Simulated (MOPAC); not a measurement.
# GeSiH3Cl2OF (SMILES F[Si](Cl)(Cl)[O][GeH3]): PM6-DH+ (COSMO ε = 10, solvent radius 3 angstrom, surface segments 42)

What is the energy difference between two shapes of GeSiH3Cl2OF at PM6-DH+ (COSMO ε = 10, solvent radius 3 angstrom, surface segments 42)? 

The calculation is run with MOPAC 23.2.5.

5 further runs of the same task are left out: 1 that didn't finish, 4 set aside as unsound or not needed.

### 1 The molecule

GeSiH3Cl2OF has 9 atoms, charge 0, and is taken as a singlet. SMILES: `F[Si](Cl)(Cl)[O][GeH3]`. The coordinates come from a PBE0-D4/def2-TZVP relaxation. This is one conformer, not always the lowest.

Bond lengths: F1–Si2 1.575 Å, Si2–Cl3 2.029 Å, Si2–Cl4 2.028 Å, Si2–O5 1.592 Å, O5–Ge6 1.792 Å, Ge6–H7 1.533 Å, Ge6–H8 1.533 Å, Ge6–H9 1.529 Å. Some angles: F1–Si2–Cl3 107.8°, F1–Si2–Cl4 107.8°, F1–Si2–O5 108.9°, Cl3–Si2–Cl4 108.9°, Cl3–Si2–O5 111.6°, Cl4–Si2–O5 111.7°, Si2–O5–Ge6 138.2°, O5–Ge6–H7 107.2°, O5–Ge6–H8 107.2°, O5–Ge6–H9 104.3°.

### 2 Energy and one-electron properties at PM6-DH+ (COSMO ε = 10, solvent radius 3 angstrom, surface segments 42)

File mol.sdf:

```

     RDKit          3D

  9  8  0  0  0  0  0  0  0  0999 V2000
   -2.4527   -0.5142   -1.3486 F   0  0  0  0  0  0  0  0  0  0  0  0
   -0.8931   -0.4321   -1.1413 Si  0  0  0  0  0  4  0  0  0  0  0  0
   -0.1478    0.8366   -2.5382 Cl  0  0  0  0  0  0  0  0  0  0  0  0
   -0.1282   -2.2834   -1.4597 Cl  0  0  0  0  0  0  0  0  0  0  0  0
   -0.5950    0.0806    0.3356 O   0  0  0  0  0  0  0  0  0  0  0  0
    0.8261    0.4913    1.3466 Ge  0  0  0  0  0  4  0  0  0  0  0  0
    1.7169   -0.7550    1.4060 H   0  0  0  0  0  0  0  0  0  0  0  0
    1.5318    1.6748    0.6751 H   0  0  0  0  0  0  0  0  0  0  0  0
    0.2304    0.8550    2.7073 H   0  0  0  0  0  0  0  0  0  0  0  0
  2  1  1  0
  3  2  1  0
  4  2  1  0
  5  2  1  0
  6  5  1  0
  7  6  1  0
  8  6  1  0
  9  6  1  0
M  END
$$$$
```

File job.mop:

```
PM6-DH+ MULLIK 1SCF VECTORS EPS=10 BONDS SUPER RSOLV=3.0 NSPA=42 SINGLET AUX(PRECISION=9) THREADS=1


F  -2.45270 1 -0.51420 1 -1.34860 1
Si -0.89310 1 -0.43210 1 -1.14130 1
Cl -0.14780 1  0.83660 1 -2.53820 1
Cl -0.12820 1 -2.28340 1 -1.45970 1
O  -0.59500 1  0.08060 1  0.33560 1
Ge  0.82610 1  0.49130 1  1.34660 1
H   1.71690 1 -0.75500 1  1.40600 1
H   1.53180 1  1.67480 1  0.67510 1
H   0.23040 1  0.85500 1  2.70730 1
```

The run is started by

```
$ obabel mol.sdf -omop -xk "PM6-DH+ MULLIK 1SCF VECTORS EPS=10 BONDS SUPER RSOLV=3.0 NSPA=42 SINGLET AUX(PRECISION=9) THREADS=1" -O job.mop
$ mopac job.mop
```

job.out:

```text
MOPAC v23.2.5
PM6-DH+ CALCULATION RESULTS

 *  PM6-DH+    - CORRECT DISPERSION AND HYDROGEN BOND TERMS USING PM6-DH+
 *  SINGLET    - SPIN STATE DEFINED AS A SINGLET
 *  EPS=10     - USE COSMO IMPLICIT SOLVATION MODEL
 *  RSOLV=  3.000
 *  NSPA=   42
 *  1SCF       - DO 1 SCF AND THEN STOP
 *  THREADS=1  - MULTI-THREADING NOT USED
 *  AUX        - OUTPUT AUXILIARY INFORMATION
 *  VECTORS    - FINAL EIGENVECTORS TO BE PRINTED
 *  BONDS      - FINAL BOND-ORDER MATRIX TO BE PRINTED
 *  SUPER      - PRINT SUPERDELOCALIZABILITIES
 *  MULLIK     - THE MULLIKEN ANALYSIS TO BE PERFORMED
PM6-DH+ MULLIK 1SCF VECTORS EPS=10 BONDS SUPER RSOLV=3.0 NSPA=42 SINGLET AUX(PRECISION=9) THREADS=1

   ATOM   CHEMICAL          X               Y               Z
  NUMBER   SYMBOL      (ANGSTROMS)     (ANGSTROMS)     (ANGSTROMS)

     1       F         -2.45270000  *  -0.51420000  *  -1.34860000  *
     2      Si         -0.89310000  *  -0.43210000  *  -1.14130000  *
     3      Cl         -0.14780000  *   0.83660000  *  -2.53820000  *
     4      Cl         -0.12820000  *  -2.28340000  *  -1.45970000  *
     5       O         -0.59500000  *   0.08060000  *   0.33560000  *
     6      Ge          0.82610000  *   0.49130000  *   1.34660000  *
     7       H          1.71690000  *  -0.75500000  *   1.40600000  *
     8       H          1.53180000  *   1.67480000  *   0.67510000  *
     9       H          0.23040000  *   0.85500000  *   2.70730000  *

          CARTESIAN COORDINATES

    NO.       ATOM           X           Y           Z

     1         F         -2.4527     -0.5142     -1.3486
     2        Si         -0.8931     -0.4321     -1.1413
     3        Cl         -0.1478      0.8366     -2.5382
     4        Cl         -0.1282     -2.2834     -1.4597
     5         O         -0.5950      0.0806      0.3356
     6        Ge          0.8261      0.4913      1.3466
     7         H          1.7169     -0.7550      1.4060
     8         H          1.5318      1.6748      0.6751
     9         H          0.2304      0.8550      2.7073

 "Third-Generation Hydrogen-Bonding Corrections for Semiempirical QM Methods and Force Fields"

           Empirical Formula: H3 O F Si Cl2 Ge  =     9 atoms

      MOLECULAR POINT GROUP   :   C1

 SINGLET STATE CALCULATION

      RHF CALCULATION, NO. OF DOUBLY OCCUPIED LEVELS = 19

          *********************************************
          *                                           *
          *                 WARNING                   *
          *                                           *
          *********************************************

          Dispersion parameters missing for Silicon
          Dispersion parameters missing for Germanium

          *********************************************
          *                                           *
          *              END OF WARNING               *
          *                                           *
          *********************************************

 -------------------------------------------------------------------------------
 PM6-DH+ MULLIK 1SCF VECTORS EPS=10 BONDS SUPER RSOLV=3.0 NSPA=42 SINGLET AUX(PRECISION=9) THREADS=1

     1SCF WAS SPECIFIED, SO BFGS WAS NOT USED
     SCF FIELD WAS ACHIEVED

                              PM6-DH+ CALCULATION

          FINAL HEAT OF FORMATION =        -83.69316 KCAL/MOL =    -350.17219 KJ/MOL
          VAN DER WAALS AREA      =        188.37 SQUARE ANGSTROMS

          DIELECTRIC ENERGY       =         -0.21548 EV
          COSMO AREA              =        188.37 SQUARE ANGSTROMS
          COSMO VOLUME            =        194.57 CUBIC ANGSTROMS

          IONIZATION POTENTIAL    =         11.144616 EV
          HOMO LUMO ENERGIES (EV) =        -11.145 -0.797
          NO. OF FILLED LEVELS    =         19
          MOLECULAR WEIGHT        =        209.6030         POINT GROUP:  C1

          MOLECULAR DIMENSIONS (Angstroms)

            Atom       Atom       Distance
            H     9   Cl     3     5.25915
            H     8    F     1     4.40625
           Cl     4    F     1     2.68896

          SCF CALCULATIONS        =          2

          WALL-CLOCK TIME         =      0.023 SECONDS
          COMPUTATION TIME        =      0.023 SECONDS

   ATOM   CHEMICAL          X               Y               Z
  NUMBER   SYMBOL      (ANGSTROMS)     (ANGSTROMS)     (ANGSTROMS)

     1       F         -2.45270000  *  -0.51420000  *  -1.34860000  *
     2      Si         -0.89310000  *  -0.43210000  *  -1.14130000  *
     3      Cl         -0.14780000  *   0.83660000  *  -2.53820000  *
     4      Cl         -0.12820000  *  -2.28340000  *  -1.45970000  *
     5       O         -0.59500000  *   0.08060000  *   0.33560000  *
     6      Ge          0.82610000  *   0.49130000  *   1.34660000  *
     7       H          1.71690000  *  -0.75500000  *   1.40600000  *
     8       H          1.53180000  *   1.67480000  *   0.67510000  *
     9       H          0.23040000  *   0.85500000  *   2.70730000  *

                             CARTESIAN COORDINATES

   1    F       -2.452700000    -0.514200000    -1.348600000
   2   Si       -0.893100000    -0.432100000    -1.141300000
   3   Cl       -0.147800000     0.836600000    -2.538200000
   4   Cl       -0.128200000    -2.283400000    -1.459700000
   5    O       -0.595000000     0.080600000     0.335600000
   6   Ge        0.826100000     0.491300000     1.346600000
   7    H        1.716900000    -0.755000000     1.406000000
   8    H        1.531800000     1.674800000     0.675100000
   9    H        0.230400000     0.855000000     2.707300000

           Empirical Formula: H3 O F Si Cl2 Ge  =     9 atoms

      MOLECULAR POINT GROUP   :   C1

                EIGENVECTORS

   Root No.      11        12        13        14        15        16        17        18

                11 A      12 A      13 A      14 A      15 A      16 A      17 A      18 A

               -14.696   -14.195   -13.207   -12.414   -12.113   -11.633   -11.505   -11.322

  S   F    1    0.0348    0.0008   -0.0000   -0.0120    0.0195   -0.0000    0.0001    0.0041
  Px  F    1   -0.2769    0.1723   -0.0014   -0.0728    0.0525   -0.0007    0.0005   -0.0320
  Py  F    1    0.0928    0.0485    0.1456   -0.0053   -0.0483    0.0889   -0.1003    0.0238
  Pz  F    1    0.2725    0.1429   -0.0501   -0.0137   -0.1416   -0.0321    0.0335    0.0666
  S  Si    2    0.1134   -0.1307   -0.0001    0.0603    0.0084    0.0006    0.0009    0.0253
  Px Si    2    0.2234    0.0483    0.0015   -0.0982    0.1383   -0.0004    0.0006    0.0539
  Py Si    2   -0.0525    0.0502   -0.2528    0.0294    0.0418    0.0192    0.0655    0.0058
  Pz Si    2   -0.1561    0.1344    0.0875    0.0879    0.1202   -0.0052   -0.0205    0.0145
  x2 Si    2   -0.0608    0.1648   -0.0859   -0.2010    0.0676   -0.0393   -0.0338    0.0242
  xz Si    2   -0.0882    0.2011    0.0586    0.0791   -0.0406   -0.0353    0.0305    0.1132
  z2 Si    2   -0.1176   -0.0551   -0.1526   -0.0995   -0.1179   -0.0650   -0.0612    0.0342
  yz Si    2   -0.1044    0.0304    0.2245   -0.1474   -0.0567    0.0952    0.0909    0.0343
  xy Si    2   -0.0314    0.0740   -0.1738    0.0242   -0.0131    0.0979   -0.0897    0.0411
  S  Cl    3   -0.0618    0.0468    0.0731   -0.0091   -0.0013    0.0015    0.0080    0.0029
  Px Cl    3   -0.0057    0.1735    0.2812   -0.4090    0.4760    0.4551   -0.4001   -0.0131
  Py Cl    3   -0.2613    0.2589    0.3116    0.4193    0.1457    0.1869    0.4409    0.0045
  Pz Cl    3    0.2285   -0.0784   -0.3959    0.3155    0.4182    0.3931    0.0106   -0.0806
  x2 Cl    3   -0.0053    0.0038   -0.0017    0.0058    0.0009   -0.0007   -0.0028   -0.0005
  xz Cl    3    0.0015    0.0042    0.0007   -0.0040    0.0012   -0.0005   -0.0011   -0.0007
  z2 Cl    3    0.0008    0.0056   -0.0002    0.0048    0.0020    0.0002   -0.0008    0.0014
  yz Cl    3   -0.0055    0.0016    0.0007    0.0010   -0.0023    0.0003   -0.0008   -0.0011
  xy Cl    3   -0.0024   -0.0031   -0.0010    0.0026   -0.0034    0.0004   -0.0019    0.0001
  S  Cl    4   -0.0618    0.0479   -0.0731   -0.0091   -0.0011   -0.0015   -0.0078    0.0031
  Px Cl    4   -0.0094    0.1780   -0.2853   -0.4030    0.4748   -0.4532    0.4026   -0.0228
  Py Cl    4    0.3459   -0.2555    0.4848   -0.1399    0.1452   -0.1008    0.3444   -0.0636
  Pz Cl    4    0.0180    0.0923    0.1224    0.5095    0.4190   -0.4160   -0.2746   -0.0457
  x2 Cl    4   -0.0073    0.0020    0.0010    0.0037   -0.0012    0.0005    0.0023   -0.0014
  xz Cl    4   -0.0003    0.0013    0.0001   -0.0016   -0.0013    0.0001    0.0020   -0.0005
  z2 Cl    4   -0.0025    0.0024   -0.0010    0.0010   -0.0014   -0.0007   -0.0001   -0.0001
  yz Cl    4   -0.0006    0.0060    0.0011    0.0066    0.0027    0.0003    0.0019    0.0010
  xy Cl    4    0.0027    0.0051   -0.0012   -0.0044    0.0034    0.0006   -0.0007   -0.0006
  S   O    5   -0.0253   -0.1063   -0.0016   -0.0366   -0.0156   -0.0001   -0.0016   -0.0695
  Px  O    5    0.4507    0.5262   -0.0011    0.0475   -0.1669   -0.0042   -0.0029    0.3091
  Py  O    5    0.0763   -0.1211    0.2569    0.0134    0.0204   -0.0006    0.1373   -0.0858
  Pz  O    5    0.2073   -0.3797   -0.0907    0.0456    0.0758    0.0002   -0.0519   -0.2725
  S  Ge    6   -0.1895   -0.0809   -0.0007   -0.0132   -0.0173   -0.0001   -0.0007   -0.0151
  Px Ge    6   -0.1995    0.1571   -0.0060   -0.0418   -0.0589    0.0097    0.0057   -0.3721
  Py Ge    6   -0.0924   -0.0873    0.1472   -0.0032    0.0504   -0.2788   -0.3057    0.1439
  Pz Ge    6   -0.2239   -0.2574   -0.0559   -0.0088    0.1191    0.1020    0.1169    0.4372
  S   H    7   -0.1344    0.0492   -0.0861   -0.0261   -0.0585    0.2050    0.2334   -0.3111
  S   H    8   -0.1444    0.0272    0.0918   -0.0218   -0.0341   -0.2218   -0.2594   -0.2504
  S   H    9   -0.1949   -0.2486   -0.0094   -0.0015    0.1067    0.0184    0.0258    0.5171

   Root No.      19        20        21        22        23        24        25        26

                19 A      20 A      21 A      22 A      23 A      24 A      25 A      26 A

               -11.145    -0.797     0.201     0.425     0.957     0.968     1.300     1.663

  S   F    1   -0.0001   -0.0554    0.0155    0.0246    0.0007    0.0272    0.0003   -0.0003
  Px  F    1    0.0001   -0.1803    0.0799   -0.0912    0.0002    0.0594    0.0034    0.0001
  Py  F    1    0.0025   -0.0140    0.0207   -0.0213    0.2342   -0.0564   -0.0536    0.0229
  Pz  F    1   -0.0038   -0.0379    0.0557   -0.0616   -0.0848   -0.1507    0.0111   -0.0098
  S  Si    2    0.0007    0.5636   -0.2920    0.2164   -0.0065   -0.2330   -0.0087   -0.0002
  Px Si    2   -0.0015   -0.1055   -0.0295    0.5814    0.0036    0.1059   -0.0102   -0.0005
  Py Si    2    0.0351   -0.0405   -0.1309   -0.0162   -0.3319    0.1620    0.6002   -0.4595
  Pz Si    2   -0.0100   -0.1037   -0.3537   -0.0655    0.1292    0.5006   -0.1909    0.1624
  x2 Si    2   -0.0206   -0.1014    0.2795    0.5367   -0.0595    0.1845   -0.1876   -0.1971
  xz Si    2   -0.0110   -0.1395   -0.1829   -0.2526   -0.2890   -0.2786   -0.0753    0.1015
  z2 Si    2   -0.0338    0.0772    0.4727   -0.1416   -0.0952   -0.2582   -0.3295   -0.3482
  yz Si    2    0.0497    0.0035    0.4185    0.1203    0.1240   -0.1430    0.4837    0.5134
  xy Si    2    0.0228   -0.0505   -0.0597   -0.0758    0.8169   -0.1218    0.1354   -0.3262
  S  Cl    3   -0.0023   -0.0323    0.0138   -0.0183    0.0042    0.0189   -0.0158    0.0400
  Px Cl    3    0.0634    0.1553   -0.0719   -0.1257   -0.1201   -0.1274    0.0293   -0.1409
  Py Cl    3   -0.3643    0.2231    0.0535    0.1742    0.0214   -0.1413   -0.0218   -0.1992
  Pz Cl    3   -0.2531   -0.2084    0.2129   -0.1096   -0.0358    0.0058   -0.1405    0.2183
  x2 Cl    3    0.0023   -0.0023   -0.0065   -0.0082   -0.0056    0.0014    0.0019    0.0016
  xz Cl    3   -0.0018   -0.0064    0.0079    0.0065    0.0052    0.0030   -0.0016    0.0027
  z2 Cl    3    0.0034    0.0014   -0.0101    0.0007    0.0059    0.0059    0.0069    0.0000
  yz Cl    3   -0.0003   -0.0079    0.0038   -0.0087   -0.0039    0.0007    0.0011    0.0069
  xy Cl    3   -0.0006    0.0062    0.0008   -0.0045   -0.0032   -0.0082   -0.0032   -0.0052
  S  Cl    4    0.0023   -0.0325    0.0135   -0.0183   -0.0032    0.0183    0.0173   -0.0399
  Px Cl    4   -0.0535    0.1587   -0.0714   -0.1227    0.1142   -0.1341   -0.0360    0.1439
  Py Cl    4   -0.1306   -0.3025    0.0876   -0.2059    0.0471    0.1090    0.0779   -0.2891
  Pz Cl    4    0.4349   -0.0287    0.1979    0.0236    0.0095   -0.0912    0.1229   -0.0496
  x2 Cl    4   -0.0006   -0.0060   -0.0001   -0.0112    0.0085   -0.0011    0.0002   -0.0045
  xz Cl    4    0.0018   -0.0014    0.0067    0.0024   -0.0023   -0.0029    0.0032    0.0010
  z2 Cl    4   -0.0007   -0.0052    0.0010   -0.0044   -0.0009    0.0030   -0.0031   -0.0053
  yz Cl    4   -0.0040    0.0020   -0.0123   -0.0014   -0.0029    0.0060   -0.0064    0.0009
  xy Cl    4    0.0007   -0.0089    0.0042    0.0073   -0.0052    0.0087   -0.0012   -0.0059
  S   O    5   -0.0015   -0.2276   -0.0321    0.0598   -0.0052   -0.1854   -0.0068   -0.0009
  Px  O    5   -0.0137   -0.1005   -0.0604   -0.0087   -0.0045   -0.1468    0.0020    0.0024
  Py  O    5    0.3937   -0.0001   -0.0479    0.0441   -0.0103   -0.0680   -0.3054   -0.0503
  Pz  O    5   -0.1363    0.0159   -0.1385    0.1260   -0.0029   -0.2139    0.0965    0.0163
  S  Ge    6   -0.0004    0.1566    0.0875   -0.0772    0.0041    0.1446    0.0054    0.0002
  Px Ge    6    0.0156   -0.3930   -0.2429    0.1748   -0.0097   -0.3218   -0.0074   -0.0011
  Py Ge    6   -0.3977   -0.1193   -0.0792    0.0639    0.0069   -0.1114   -0.1415   -0.0159
  Pz Ge    6    0.1379   -0.2972   -0.2005    0.1594   -0.0121   -0.2956    0.0338    0.0046
  S   H    7    0.3295   -0.0263    0.0166   -0.0028    0.0019   -0.0595   -0.1210   -0.0229
  S   H    8   -0.3518   -0.0267    0.0173   -0.0045   -0.0048   -0.0621    0.1247    0.0260
  S   H    9    0.0209   -0.0322    0.0426   -0.0247    0.0014    0.0232   -0.0052   -0.0014

           SUPERDELOCALIZABILITIES

 Mulliken electronegativity:        5.970850
 Parr & Pople absolute hardness:    5.173766
 Schuurmann MO shift alpha:        -5.970850

 Ehomo:                           -11.144616
 Elumo:                            -0.797084

  a   n        Dn(r)        De(r)   q(r) - Z(r)

  F   1    -0.092396    -0.598086    -7.287094
 Si   2    -1.987764    -0.356929    -3.439618
 Cl   3    -1.303933    -1.069890    -8.475058
 Cl   4    -0.472096    -0.932432    -7.353286
  O   5    -0.119088    -0.247063    -1.645027
 Ge   6    -0.075123    -0.393210    -3.790821

 Total:    -4.050399    -3.597611

  a   n        piS(r)

  F   1    -0.065097
 Si   2    -0.301752
 Cl   3    -0.112537
 Cl   4    -0.104090
  O   5    -0.125720
 Ge   6    -0.239720

 Total:    -0.948916

  a   n       homo-1         homo         lumo       lumo+1

  F   1     0.603768     0.002081     3.721394     1.015192
 Si   2     2.123223     0.600536    37.941617    74.208528
 Cl   3     2.413561    20.551261    15.660711    56.727610
 Cl   4     0.838602    20.137693    12.101922     5.734490
  O   5     0.649648     6.409790     4.347009     4.555078
 Ge   6     0.053278     0.286682     2.635087     0.528893

              NET ATOMIC CHARGES AND DIPOLE CONTRIBUTIONS

  ATOM NO.   TYPE          CHARGE      No. of ELECS.   s-Pop       p-Pop       d-Pop
    1          F          -0.287090        7.2871     1.93008     5.35701
    2         Si           0.560399        3.4396     0.88960     1.20501     1.34500
    3         Cl          -0.132491        7.1325     1.99174     5.13832     0.00243
    4         Cl          -0.131203        7.1312     1.99172     5.13705     0.00242
    5          O          -0.540885        6.5409     1.64071     4.90018
    6         Ge           0.350095        3.6499     1.19115     2.45875
    7          H           0.057679        0.9423     0.94232
    8          H           0.058474        0.9415     0.94153
    9          H           0.065022        0.9350     0.93498
 DIPOLE           X         Y         Z       TOTAL
 POINT-CHG.     5.066     1.598     4.140     6.735
 HYBRID        -1.064    -0.165    -0.400     1.149
 SUM            4.002     1.433     3.740     5.661

          ATOMIC ORBITAL ELECTRON POPULATIONS

     Atom    s        px        py        pz      x^2-y^2     xz        z^2       yz        xy
    1  F   1.93008   1.61466   1.86876   1.87360
    2 Si   0.88960   0.34441   0.44685   0.41375   0.28913   0.25071   0.29788   0.28613   0.22115
    3 Cl   1.99174   1.80201   1.69264   1.64367   0.00036   0.00038   0.00061   0.00073   0.00035
    4 Cl   1.99172   1.79803   1.47539   1.86363   0.00072   0.00009   0.00036   0.00060   0.00065
    5  O   1.64071   1.61738   1.71683   1.56597
    6 Ge   1.19115   0.67559   0.96160   0.82156
    7  H   0.94232
    8  H   0.94153
    9  H   0.93498

          BONDING CONTRIBUTION OF EACH M.O.

  0.3165  1.2559  0.1584  0.0841  1.6151  1.3414  0.6868  0.6327  1.2536  1.0668
  1.4204  1.1490  1.4864  0.6329  0.5137  0.6546  0.7899  1.7795  1.0653 -1.8285
 -0.9833 -1.0353 -0.6890 -1.2776 -1.1412 -1.2922 -1.0387 -1.9093 -1.9270 -1.9056
 -1.3954 -1.4637 -0.0039 -0.0015 -0.0027 -0.0007 -0.0005 -0.0015 -0.0014 -0.0023
 -0.0004 -0.0011

            (VALENCIES)   BOND ORDERS

     1  F     (1.190)     2 Si 1.126     4 Cl 0.022     3 Cl 0.022     5  O 0.017

     2 Si     (5.150)     5  O 1.495     4 Cl 1.239     3 Cl 1.238     1  F 1.126     6 Ge 0.030

     3 Cl     (1.327)     2 Si 1.238     4 Cl 0.037     5  O 0.024     1  F 0.022

     4 Cl     (1.328)     2 Si 1.239     3 Cl 0.037     5  O 0.024     1  F 0.022

     5  O     (2.284)     2 Si 1.495     6 Ge 0.695     3 Cl 0.024     4 Cl 0.024     1  F 0.017     7  H 0.012
                          8  H 0.011

     6 Ge     (3.636)     9  H 0.967     7  H 0.965     8  H 0.965     5  O 0.695     2 Si 0.030

     7  H     (0.997)     6 Ge 0.965     5  O 0.012

     8  H     (0.997)     6 Ge 0.965     5  O 0.011

     9  H     (0.996)     6 Ge 0.967

           MULLIKEN POPULATION ANALYSIS

        MULLIKEN POPULATIONS AND CHARGES

      NO.  ATOM   POPULATION      CHARGE
        1    F     7.332971     -0.332971
        2   Si     3.107415      0.892585
        3   Cl     7.239627     -0.239627
        4   Cl     7.238778     -0.238778
        5    O     6.627236     -0.627236
        6   Ge     3.674332      0.325668
        7    H     0.930984      0.069016
        8    H     0.929936      0.070064
        9    H     0.918722      0.081278

 *                    *
 * JOB ENDED NORMALLY *
 *                    *

 TOTAL JOB TIME:             0.04 SECONDS

 == MOPAC DONE ==
```

It took 0.06 s on 1 thread of Arm Neoverse N1, shared host.

Atomic charges (e):

```
atom  program's own  Mulliken
  F1         -0.287    -0.333
 Si2         +0.560    +0.893
 Cl3         -0.132    -0.240
 Cl4         -0.131    -0.239
  O5         -0.541    -0.627
 Ge6         +0.350    +0.326
  H7         +0.058    +0.069
  H8         +0.058    +0.070
  H9         +0.065    +0.081
```

(Continued in part 2 of 2.)
